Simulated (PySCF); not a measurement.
# CASSCF(6,6)/aug-cc-pVDZ run of BH3Br− (SMILES [H][B-]([H])([H])Br)

What is the vertical ionisation energy of BH3Br− at CASSCF(6,6)/aug-cc-pVDZ? The job is set up through a Python script.

The calculation is run with PySCF 2.14.0.

6 further runs of the same task are left out: 2 that didn't finish, 4 set aside as unsound or not needed.

### 1 The system as given

BH3Br−: 5 atoms, total charge -1, spin state singlet. As SMILES, `[H][B-]([H])([H])Br`. The shape is that of a GFN2-xTB optimisation.

Bond lengths: B1–Br2 2.028 Å, B1–H3 1.211 Å, B1–H4 1.212 Å, B1–H5 1.211 Å. Angles: Br2–B1–H3 107.5°, Br2–B1–H4 107.6°, Br2–B1–H5 107.8°, H3–B1–H4 111.2°, H3–B1–H5 111.1°, H4–B1–H5 111.3°.

### 2 The energy at CASSCF(6,6)/aug-cc-pVDZ

File calc.py:

```python
# [BBrH3]-
import numpy
from pyscf import gto, scf, mp, mcscf

molecule = gto.M(
    atom='''
B     -0.004630     0.003231    -0.349732
Br     0.028648    -0.037511     3.482501
H      2.172240     0.019861    -1.057850
H     -1.106907     1.896907    -1.013649
H     -1.089352    -1.882507    -1.061289
''',
    unit='bohr',
    verbose=4,
    spin=0,
    max_memory=1860,
    basis='aug-cc-pvdz',
    charge=-1,
)

mf = molecule.RHF()
mf.conv_tol = 1e-10
mf.kernel()
if not mf.converged:
    mf = mf.newton().run(mf.mo_coeff, mf.mo_occ)

pt = mp.MP2(scf.addons.convert_to_uhf(mf)).run()
noons, natorbs = mcscf.addons.make_natural_orbitals(pt)
print('natural occupations', numpy.round(noons[:40], 4))
cas = mcscf.CASSCF(mf, 6, 6)
cas.fix_spin_(ss=0.0)
cas.natorb = True
cas.kernel(natorbs)
energy = cas.e_tot
print('E = %.10f Eh' % energy)
```

Command:

```console
$ OMP_NUM_THREADS=1 python calc.py
```

The log of the run:

```text
PySCF version 2.14.0

[INPUT] num. atoms = 5
[INPUT] num. electrons = 44
[INPUT] charge = -1
[INPUT] spin (= nelec alpha-beta = 2S) = 0
[INPUT] symmetry False subgroup None
[INPUT] Mole.unit = bohr
[INPUT] Symbol           X                Y                Z      unit          X                Y                Z       unit  Magmom
[INPUT]  1 B     -0.002450090487   0.001709771568  -0.185070204329 AA   -0.004630000000   0.003231000000  -0.349732000000 Bohr   0.0
[INPUT]  2 Br     0.015159868738  -0.019849966359   1.842860166206 AA    0.028648000000  -0.037511000000   3.482501000000 Bohr   0.0
[INPUT]  3 H      1.149499904649   0.010509988586  -0.559790112572 AA    2.172240000000   0.019861000000  -1.057850000000 Bohr   0.0
[INPUT]  4 H     -0.585749959008   1.003799955635  -0.536399950672 AA   -1.106907000000   1.896907000000  -1.013649000000 Bohr   0.0
[INPUT]  5 H     -0.576460253070  -0.996179803797  -0.561609953000 AA   -1.089352000000  -1.882507000000  -1.061289000000 Bohr   0.0

nuclear repulsion = 73.9019988496832
number of shells = 32
number of NR pGTOs = 154
number of NR cGTOs = 86
basis = aug-cc-pvdz
ecp = {}

******** <class 'pyscf.scf.hf.RHF'> ********
method = RHF
initial guess = minao
damping factor = 0
level_shift factor = 0
DIIS = <class 'pyscf.scf.diis.CDIIS'>
diis_start_cycle = 1
diis_space = 8
diis_damp = 0
SCF conv_tol = 1e-10
SCF conv_tol_grad = None
SCF max_cycles = 50
direct_scf = True
direct_scf_tol = 1e-13
Set gradient conv threshold to 1e-05
Initial guess from minao.
init E= -2597.67447540674
  HOMO = -0.320241545867847  LUMO = 0.0357981240185139  gap/eV = 9.68833
cycle= 1 E= -2598.84758022208  delta_E= -1.17  |g|= 0.219  |ddm|= 1.95
  HOMO = -0.141485846483222  LUMO = 0.160322264202964  gap/eV = 8.21262
cycle= 2 E= -2598.86780413129  delta_E= -0.0202  |g|= 0.0751  |ddm|= 0.578
  HOMO = -0.175571483986688  LUMO = 0.160469526705162  gap/eV = 9.14414
cycle= 3 E= -2598.86943915024  delta_E= -0.00164  |g|= 0.0197  |ddm|= 0.158
  HOMO = -0.175202041079963  LUMO = 0.16035977189216  gap/eV = 9.13110
cycle= 4 E= -2598.86964531708  delta_E= -0.000206  |g|= 0.00321  |ddm|= 0.104
  HOMO = -0.174763803706033  LUMO = 0.160290087947657  gap/eV = 9.11728
cycle= 5 E= -2598.86965476273  delta_E= -9.45e-06  |g|= 0.000884  |ddm|= 0.027
  HOMO = -0.174792200525635  LUMO = 0.160314498115606  gap/eV = 9.11872
cycle= 6 E= -2598.86965544229  delta_E= -6.8e-07  |g|= 0.000275  |ddm|= 0.00594
  HOMO = -0.174839616074776  LUMO = 0.160310886365413  gap/eV = 9.11991
cycle= 7 E= -2598.8696555007  delta_E= -5.84e-08  |g|= 8.01e-05  |ddm|= 0.00136
  HOMO = -0.174840195673947  LUMO = 0.16031262525571  gap/eV = 9.11997
cycle= 8 E= -2598.8696555061  delta_E= -5.4e-09  |g|= 1.6e-05  |ddm|= 0.000437
  HOMO = -0.174840939068696  LUMO = 0.160313104396077  gap/eV = 9.12001
cycle= 9 E= -2598.86965550634  delta_E= -2.39e-10  |g|= 3.7e-06  |ddm|= 7.77e-05
  HOMO = -0.174841348068923  LUMO = 0.160313367821647  gap/eV = 9.12002
cycle= 10 E= -2598.86965550636  delta_E= -1.64e-11  |g|= 5.55e-07  |ddm|= 2.43e-05
  HOMO = -0.174841290148051  LUMO = 0.160313378833734  gap/eV = 9.12002
Extra cycle  E= -2598.86965550633  delta_E= 2.18e-11  |g|= 2.08e-07  |ddm|= 3.31e-06
converged SCF energy = -2598.86965550633

******** <class 'pyscf.mp.ump2.UMP2'> ********
nocc = (np.int64(22), np.int64(22)), nmo = (86, 86)
E(UMP2) = -2599.1519483461  E_corr = -0.282292839770735
E(SCS-UMP2) = -2599.1487264786  E_corr = -0.27907097226988
E_corr(same-spin) = -0.0688620409096187
E_corr(oppo-spin) = -0.213430798861117
natural occupations [2.     2.     2.     2.     2.     1.9999 1.9998 1.9998 1.9997 1.9997
 1.9992 1.9992 1.9991 1.9991 1.9991 1.9876 1.9763 1.9677 1.9677 1.9615
 1.9615 1.9546 0.0269 0.0186 0.0185 0.0164 0.0164 0.0131 0.0131 0.0121
 0.0117 0.01   0.01   0.0082 0.0082 0.0078 0.0048 0.0043 0.0043 0.0026]

******** <class 'pyscf.mcscf.mc1step.CASSCF'> ********
CAS (3e+3e, 6o), ncore = 19, nvir = 61
max_cycle_macro = 50
max_cycle_micro = 4
conv_tol = 1e-07
conv_tol_grad = None
orbital rotation max_stepsize = 0.02
orbital rotation threshold for CI restart = 0.01
augmented hessian ah_max_cycle = 30
augmented hessian ah_conv_tol = 1e-12
augmented hessian ah_linear dependence = 1e-14
augmented hessian ah_level shift = 1e-08
augmented hessian ah_start_tol = 2.5
augmented hessian ah_start_cycle = 3
augmented hessian ah_grad_trust_region = 3
kf_trust_region = 3
kf_interval = 4
ci_response_space = 4
ci_grad_trust_region = 3
with_dep4 0
natorb = True
canonicalization = True
sorting_mo_energy = False
ao2mo_level = 2
internal_rotation = False
******** <class 'pyscf.fci.addons.SpinPenaltyFCISolver'> ********
max. cycles = 50
conv_tol = 1e-08
davidson only = True
linear dependence = 1e-12
level shift = 0.001
max iter space = 12
nroots = 1
pspace_size = 400
spin = None
CASCI E = -2598.90115328034  S^2 = 0.0000000
Set conv_tol_grad to 0.000316228
macro iter   1 ( 21 JK    4 micro), CASSCF E = -2598.90854488500  dE = -7.39160466e-03  S^2 = 0.0000000
               |grad[o]|=0.0304  |grad[c]|=0.017  |ddm|=0.0146  |maxRot[o]|=0.154
macro iter   2 ( 21 JK    4 micro), CASSCF E = -2598.90941732332  dE = -8.72438317e-04  S^2 = 0.0000000
               |grad[o]|=0.0103  |grad[c]|=0.0052  |ddm|=0.0042  |maxRot[o]|=0.0553
macro iter   3 ( 21 JK    4 micro), CASSCF E = -2598.90948153379  dE = -6.42104783e-05  S^2 = 0.0000000
               |grad[o]|=0.0053  |grad[c]|=0.00433  |ddm|=0.0018  |maxRot[o]|=0.0163
macro iter   4 ( 21 JK    4 micro), CASSCF E = -2598.90950826984  dE = -2.67360442e-05  S^2 = 0.0000000
               |grad[o]|=0.005  |grad[c]|=0.00423  |ddm|=0.0014  |maxRot[o]|=0.0113
macro iter   5 ( 21 JK    4 micro), CASSCF E = -2598.90951531618  dE = -7.04634476e-06  S^2 = 0.0000000
               |grad[o]|=0.00488  |grad[c]|=0.00423  |ddm|=0.00137  |maxRot[o]|=0.00659
macro iter   6 ( 21 JK    4 micro), CASSCF E = -2598.90951795062  dE = -2.63444008e-06  S^2 = 0.0000000
               |grad[o]|=0.00485  |grad[c]|=0.00423  |ddm|=0.00136  |maxRot[o]|=0.0041
macro iter   7 ( 21 JK    4 micro), CASSCF E = -2598.90952026392  dE = -2.31329477e-06  S^2 = 0.0000000
               |grad[o]|=0.00483  |grad[c]|=0.00423  |ddm|=0.00136  |maxRot[o]|=0.00269
macro iter   8 ( 21 JK    4 micro), CASSCF E = -2598.90952098405  dE = -7.20135176e-07  S^2 = 0.0000000
               |grad[o]|=0.00482  |grad[c]|=0.00424  |ddm|=0.00136  |maxRot[o]|=0.00159
macro iter   9 ( 21 JK    4 micro), CASSCF E = -2598.90952181955  dE = -8.35500032e-07  S^2 = 0.0000000
               |grad[o]|=0.00482  |grad[c]|=0.00424  |ddm|=0.00135  |maxRot[o]|=0.00102
macro iter  10 ( 21 JK    4 micro), CASSCF E = -2598.90952276287  dE = -9.43315627e-07  S^2 = 0.0000000
               |grad[o]|=0.00481  |grad[c]|=0.00424  |ddm|=0.00135  |maxRot[o]|=0.000642
macro iter  11 ( 21 JK    4 micro), CASSCF E = -2598.90952375409  dE = -9.91220077e-07  S^2 = 0.0000000
               |grad[o]|=0.00481  |grad[c]|=0.00424  |ddm|=0.00134  |maxRot[o]|=0.000397
macro iter  12 ( 21 JK    4 micro), CASSCF E = -2598.90952483259  dE = -1.07849610e-06  S^2 = 0.0000000
               |grad[o]|=0.00481  |grad[c]|=0.00424  |ddm|=0.00134  |maxRot[o]|=0.000252
macro iter  13 ( 21 JK    4 micro), CASSCF E = -2598.90952599020  dE = -1.15761941e-06  S^2 = 0.0000000
               |grad[o]|=0.0048  |grad[c]|=0.00424  |ddm|=0.00134  |maxRot[o]|=0.000286
macro iter  14 ( 21 JK    4 micro), CASSCF E = -2598.90952730741  dE = -1.31720208e-06  S^2 = 0.0000000
               |grad[o]|=0.0048  |grad[c]|=0.00423  |ddm|=0.00134  |maxRot[o]|=0.000281
macro iter  15 ( 21 JK    4 micro), CASSCF E = -2598.90952868007  dE = -1.37265943e-06  S^2 = 0.0000000
               |grad[o]|=0.0048  |grad[c]|=0.00423  |ddm|=0.00134  |maxRot[o]|=0.000349
macro iter  16 ( 21 JK    4 micro), CASSCF E = -2598.90953031777  dE = -1.63770437e-06  S^2 = 0.0000000
               |grad[o]|=0.0048  |grad[c]|=0.00423  |ddm|=0.00133  |maxRot[o]|=0.000317
macro iter  17 ( 21 JK    4 micro), CASSCF E = -2598.90953196227  dE = -1.64450103e-06  S^2 = 0.0000000
               |grad[o]|=0.00479  |grad[c]|=0.00422  |ddm|=0.00133  |maxRot[o]|=0.000449
macro iter  18 ( 21 JK    4 micro), CASSCF E = -2598.90953404476  dE = -2.08248412e-06  S^2 = 0.0000000
               |grad[o]|=0.00479  |grad[c]|=0.00422  |ddm|=0.00133  |maxRot[o]|=0.000388
macro iter  19 ( 21 JK    4 micro), CASSCF E = -2598.90953599611  dE = -1.95135226e-06  S^2 = 0.0000000
               |grad[o]|=0.00479  |grad[c]|=0.00421  |ddm|=0.00133  |maxRot[o]|=0.00061
macro iter  20 ( 21 JK    4 micro), CASSCF E = -2598.90953868713  dE = -2.69102520e-06  S^2 = 0.0000000
               |grad[o]|=0.00478  |grad[c]|=0.00421  |ddm|=0.00133  |maxRot[o]|=0.000813
macro iter  21 ( 21 JK    4 micro), CASSCF E = -2598.90954094316  dE = -2.25602707e-06  S^2 = 0.0000000
               |grad[o]|=0.00478  |grad[c]|=0.0042  |ddm|=0.00132  |maxRot[o]|=0.00115
macro iter  22 ( 21 JK    4 micro), CASSCF E = -2598.90954455612  dE = -3.61295542e-06  S^2 = 0.0000000
               |grad[o]|=0.00477  |grad[c]|=0.0042  |ddm|=0.00132  |maxRot[o]|=0.00163
macro iter  23 ( 21 JK    4 micro), CASSCF E = -2598.90954710671  dE = -2.55059558e-06  S^2 = 0.0000000
               |grad[o]|=0.00477  |grad[c]|=0.00419  |ddm|=0.00131  |maxRot[o]|=0.00226
macro iter  24 ( 21 JK    4 micro), CASSCF E = -2598.90955234450  dE = -5.23778772e-06  S^2 = 0.0000000
               |grad[o]|=0.00476  |grad[c]|=0.00418  |ddm|=0.00132  |maxRot[o]|=0.00315
macro iter  25 ( 21 JK    4 micro), CASSCF E = -2598.90955480783  dE = -2.46332911e-06  S^2 = 0.0000000
               |grad[o]|=0.00475  |grad[c]|=0.00417  |ddm|=0.00131  |maxRot[o]|=0.00429
macro iter  26 ( 21 JK    4 micro), CASSCF E = -2598.90956199622  dE = -7.18839601e-06  S^2 = 0.0000000
               |grad[o]|=0.00474  |grad[c]|=0.00417  |ddm|=0.00133  |maxRot[o]|=0.00592
macro iter  27 ( 21 JK    4 micro), CASSCF E = -2598.90956345964  dE = -1.46341836e-06  S^2 = 0.0000000
               |grad[o]|=0.00473  |grad[c]|=0.00415  |ddm|=0.0013  |maxRot[o]|=0.00814
macro iter  28 ( 21 JK    4 micro), CASSCF E = -2598.90957353908  dE = -1.00794396e-05  S^2 = 0.0000000
               |grad[o]|=0.00473  |grad[c]|=0.00416  |ddm|=0.00136  |maxRot[o]|=0.0111
macro iter  29 ( 21 JK    4 micro), CASSCF E = -2598.90957264920  dE =  8.89880084e-07  S^2 = 0.0000000
               |grad[o]|=0.00471  |grad[c]|=0.00413  |ddm|=0.00132  |maxRot[o]|=0.0153
macro iter  30 ( 17 JK    4 micro), CASSCF E = -2598.91021827315  dE = -6.45623947e-04  S^2 = 0.0000000
               |grad[o]|=0.00472  |grad[c]|=0.00282  |ddm|=0.00132  |maxRot[o]|=0.0689
macro iter  31 ( 20 JK    4 micro), CASSCF E = -2598.91056469007  dE = -3.46416922e-04  S^2 = 0.0000000
               |grad[o]|=0.00295  |grad[c]|=0.00111  |ddm|=0.000749  |maxRot[o]|=0.0783
macro iter  32 ( 11 JK    4 micro), CASSCF E = -2598.91059690750  dE = -3.22174346e-05  S^2 = 0.0000000
               |grad[o]|=0.00114  |grad[c]|=0.000619  |ddm|=0.000418  |maxRot[o]|=0.0153
macro iter  33 (  5 JK    2 micro), CASSCF E = -2598.91060420652  dE = -7.29901512e-06  S^2 = 0.0000000
               |grad[o]|=0.000478  |grad[c]|=0.000174  |ddm|=7.53e-05  |maxRot[o]|=0.0114
macro iter  34 (  3 JK    1 micro), CASSCF E = -2598.91060473821  dE = -5.31694241e-07  S^2 = 0.0000000
               |grad[o]|=0.000131  |grad[c]|=0.000119  |ddm|=3.46e-05  |maxRot[o]|=0.00383
macro iter  35 (  1 JK    1 micro), CASSCF E = -2598.91060473839  dE = -1.73713488e-10  S^2 = 0.0000000
               |grad[o]|=2.8e-05  |grad[c]|=1.61e-05  |ddm|=5.37e-06  |maxRot[o]|=    0
1-step CASSCF converged in  35 macro (666 JK 132 micro) steps
CASSCF canonicalization
Natural occ [1.98807383 1.98807145 1.97420004 0.02210012 0.01378148 0.01377308]
Natural orbital (expansion on meta-Lowdin AOs) in CAS space
               #1        #2        #3        #4        #5
0 B 1s           0.00001  -0.00000   0.00123   0.00252  -0.00000
0 B 2s           0.00066  -0.00048  -0.16963  -0.30043   0.00032
0 B 3s          -0.00009   0.00002   0.03251   0.01686   0.00008
0 B 4s          -0.00005  -0.00000   0.01642   0.05387   0.00001
0 B 2px         -0.04638   0.01636  -0.00298  -0.00364  -0.04712
0 B 2py          0.01624   0.04686   0.00438   0.00551  -0.18557
0 B 2pz          0.00147  -0.00011  -0.37559  -0.47094  -0.00174
0 B 3px          0.01017  -0.00355   0.00036   0.00099  -0.03179
0 B 3py         -0.00355  -0.01012  -0.00032  -0.00136  -0.12534
0 B 3pz         -0.00022  -0.00003   0.03424   0.12779  -0.00091
0 B 4px          0.00113  -0.00039   0.00013   0.00060   0.00488
0 B 4py         -0.00039  -0.00110  -0.00009  -0.00077   0.01920
0 B 4pz         -0.00004  -0.00001   0.01122   0.07024   0.00014
0 B 3dxy        -0.00005  -0.00088   0.00004   0.00008   0.02832
0 B 3dyz         0.00786   0.02244   0.00066   0.00308  -0.23923
0 B 3dz^2        0.00056   0.00027  -0.03580  -0.15889  -0.00376
0 B 3dxz        -0.02246   0.00784  -0.00060  -0.00245  -0.06034
0 B 3dx2-y2     -0.00109   0.00067  -0.00004  -0.00009  -0.01120
0 B 4dxy         0.00218   0.00559  -0.00001  -0.00002   0.00186
0 B 4dyz         0.00383   0.01114  -0.00025  -0.00185  -0.07223
0 B 4dz^2        0.00019   0.00019   0.01152   0.09949  -0.00101
0 B 4dxz        -0.01120   0.00399   0.00011   0.00144  -0.01831
0 B 4dx2-y2      0.00552  -0.00187   0.00003  -0.00000  -0.00174
1 Br 1s          0.00001  -0.00001  -0.00078  -0.00025   0.00000
1 Br 2s          0.00000  -0.00000  -0.00031   0.00060   0.00000
1 Br 3s         -0.00065   0.00046   0.06899   0.01645  -0.00001
1 Br 4s         -0.00169   0.00118   0.21259   0.15157  -0.00004
1 Br 5s         -0.00015   0.00007   0.04335   0.16433  -0.00014
1 Br 6s         -0.00002  -0.00002   0.01241   0.05125   0.00015
1 Br 2px        -0.00018   0.00006   0.00000  -0.00000   0.00006
1 Br 2py         0.00006   0.00018  -0.00000   0.00001   0.00022
1 Br 2pz         0.00000   0.00000   0.00022  -0.00052   0.00000
1 Br 3px         0.00825  -0.00289  -0.00006   0.00003  -0.00020
1 Br 3py        -0.00289  -0.00825   0.00012  -0.00003  -0.00077
1 Br 3pz        -0.00005  -0.00009  -0.01110   0.00334  -0.00001
1 Br 4px        -0.93718   0.32783   0.00415  -0.00332   0.00885
1 Br 4py         0.32777   0.93715  -0.00983   0.00372   0.03482
1 Br 4pz         0.00910   0.00834   0.87541  -0.36354   0.00045
1 Br 5px        -0.04844   0.01694  -0.00025  -0.00042  -0.01621
1 Br 5py         0.01694   0.04841   0.00000   0.00014  -0.06386
1 Br 5pz         0.00062   0.00035  -0.00500  -0.02272  -0.00089
1 Br 6px         0.00200  -0.00070  -0.00005   0.00015   0.01009
1 Br 6py        -0.00070  -0.00200   0.00007  -0.00022   0.03971
1 Br 6pz        -0.00000  -0.00002  -0.00700   0.01819   0.00041
1 Br 3dxy       -0.00010   0.00025   0.00000  -0.00000  -0.00001
1 Br 3dyz       -0.00510  -0.01459  -0.00007   0.00000   0.00140
1 Br 3dz^2      -0.00043  -0.00009   0.00388  -0.00010   0.00002
1 Br 3dxz        0.01460  -0.00510   0.00004  -0.00000   0.00035
1 Br 3dx2-y2     0.00024  -0.00028  -0.00000   0.00000   0.00002
1 Br 4dxy        0.00112   0.00304   0.00000   0.00009  -0.01601
1 Br 4dyz        0.00023   0.00071   0.00072   0.01150   0.87508
1 Br 4dz^2       0.00015  -0.00008  -0.04264  -0.64826   0.01201
1 Br 4dxz       -0.00079   0.00029  -0.00074  -0.00966   0.22196
1 Br 4dx2-y2     0.00304  -0.00109   0.00001   0.00005   0.01507
1 Br 5dxy        0.00088   0.00208   0.00000   0.00000  -0.00311
1 Br 5dyz        0.00353   0.01017  -0.00001  -0.00146  -0.06025
1 Br 5dz^2       0.00023   0.00013  -0.00035   0.08073  -0.00083
1 Br 5dxz       -0.01019   0.00359  -0.00005   0.00117  -0.01535
1 Br 5dx2-y2     0.00199  -0.00060   0.00000  -0.00002  -0.00009
2 H 1s           0.06568  -0.02332   0.03526   0.05212   0.03818
2 H 2s           0.00816  -0.00290   0.02083   0.01617  -0.00328
2 H 3s          -0.00674   0.00239   0.00373   0.02485   0.00525
2 H 2px          0.00293  -0.00103   0.00300  -0.00351  -0.00464
2 H 2py         -0.00129  -0.00387  -0.00005  -0.00028   0.02634
2 H 2pz         -0.00567   0.00196   0.00698   0.02546  -0.00768
2 H 3px          0.00997  -0.00351   0.00792   0.02278   0.00886
2 H 3py         -0.00085  -0.00273  -0.00005  -0.00011  -0.01258
2 H 3pz         -0.00602   0.00210   0.00866   0.01934  -0.02158
3 H 1s          -0.05301  -0.04519   0.03505   0.05189   0.10887
3 H 2s          -0.00670  -0.00564   0.02074   0.01611  -0.00940
3 H 3s           0.00542   0.00463   0.00379   0.02486   0.01484
3 H 2px          0.00355  -0.00162  -0.00137   0.00211   0.02272
3 H 2py         -0.00079  -0.00336   0.00247  -0.00342  -0.00130
3 H 2pz          0.00445   0.00383   0.00706   0.02548  -0.02268
3 H 3px          0.00573   0.00162  -0.00381  -0.01114  -0.02135
3 H 3py         -0.00612  -0.00710   0.00665   0.01923   0.01829
3 H 3pz          0.00462   0.00399   0.00884   0.01991  -0.06041
4 H 1s          -0.01273   0.06847   0.03489   0.05172  -0.14722
4 H 2s          -0.00166   0.00859   0.02064   0.01598   0.01262
4 H 3s           0.00129  -0.00701   0.00388   0.02493  -0.01973
4 H 2px          0.00381  -0.00094  -0.00135   0.00204  -0.01466
4 H 2py         -0.00150  -0.00298  -0.00260   0.00283  -0.01179
4 H 2pz          0.00100  -0.00580   0.00700   0.02563   0.02981
4 H 3px          0.00344  -0.00479  -0.00375  -0.01095   0.02084
4 H 3py          0.00028  -0.00928  -0.00682  -0.01969   0.02748
4 H 3pz          0.00109  -0.00621   0.00867   0.01938   0.08209
               #6
0 B 1s           0.00000
0 B 2s          -0.00038
0 B 3s           0.00007
0 B 4s           0.00005
0 B 2px          0.18465
0 B 2py         -0.04685
0 B 2pz         -0.00225
0 B 3px          0.12530
0 B 3py         -0.03182
0 B 3pz         -0.00147
0 B 4px         -0.01921
0 B 4py          0.00487
0 B 4pz          0.00032
0 B 3dxy         0.00491
0 B 3dyz        -0.06109
0 B 3dz^2       -0.00458
0 B 3dxz         0.23909
0 B 3dx2-y2      0.03190
0 B 4dxy        -0.00023
0 B 4dyz        -0.01835
0 B 4dz^2       -0.00138
0 B 4dxz         0.07212
0 B 4dx2-y2      0.00377
1 Br 1s         -0.00000
1 Br 2s         -0.00000
1 Br 3s          0.00003
1 Br 4s          0.00013
1 Br 5s          0.00049
1 Br 6s         -0.00021
1 Br 2px        -0.00022
1 Br 2py         0.00006
1 Br 2pz         0.00000
1 Br 3px         0.00077
1 Br 3py        -0.00020
1 Br 3pz        -0.00000
1 Br 4px        -0.03459
1 Br 4py         0.00877
1 Br 4pz         0.00002
1 Br 5px         0.06395
1 Br 5py        -0.01623
1 Br 5pz        -0.00037
1 Br 6px        -0.03974
1 Br 6py         0.01008
1 Br 6pz         0.00037
1 Br 3dxy        0.00001
1 Br 3dyz        0.00035
1 Br 3dz^2       0.00003
1 Br 3dxz       -0.00140
1 Br 3dx2-y2    -0.00001
1 Br 4dxy        0.00660
1 Br 4dyz        0.22216
1 Br 4dz^2       0.01753
1 Br 4dxz       -0.87520
1 Br 4dx2-y2    -0.01563
1 Br 5dxy       -0.00151
1 Br 5dyz       -0.01526
1 Br 5dz^2      -0.00120
1 Br 5dxz        0.06032
1 Br 5dx2-y2    -0.00221
2 H 1s          -0.14737
2 H 2s           0.01293
2 H 3s          -0.02031
2 H 2px          0.01756
2 H 2py          0.00650
2 H 2pz          0.03110
2 H 3px         -0.03412
2 H 3py         -0.00434
2 H 3pz          0.08315
3 H 1s           0.10672
3 H 2s          -0.00918
3 H 3s           0.01460
3 H 2px         -0.01064
3 H 2py         -0.02032
3 H 2pz         -0.02240
3 H 3px         -0.00518
3 H 3py          0.02703
3 H 3pz         -0.05946
4 H 1s           0.04080
4 H 2s          -0.00341
4 H 3s           0.00550
4 H 2px         -0.02059
4 H 2py          0.01722
4 H 2pz         -0.00800
4 H 3px          0.00578
4 H 3py         -0.01412
4 H 3pz         -0.02296
<CAS-nat-orb|mo-hf>  20     22      -0.84778176
<CAS-nat-orb|mo-hf>  21     21       0.84819916
<CAS-nat-orb|mo-hf>  22     20       0.92588586
<CAS-nat-orb|mo-hf>  23     36      -0.49937785
<CAS-nat-orb|mo-hf>  23     39      -0.55535109
<CAS-nat-orb|mo-hf>  24     38       0.41172593
<CAS-nat-orb|mo-hf>  24     48      -0.46370830
<CAS-nat-orb|mo-hf>  25     37      -0.41000113
<CAS-nat-orb|mo-hf>  25     47      -0.45982608
CASSCF energy = -2598.91060473839
CASCI E = -2598.91060473839  E(CI) = -7.23239613930991  S^2 = 0.0000000
E = -2598.9106047384 Eh
```

Wall time 76 s (1 thread of Arm Neoverse V1, shared host); peak memory 0.28 GiB.

(Part 1 of 2 ends here.)
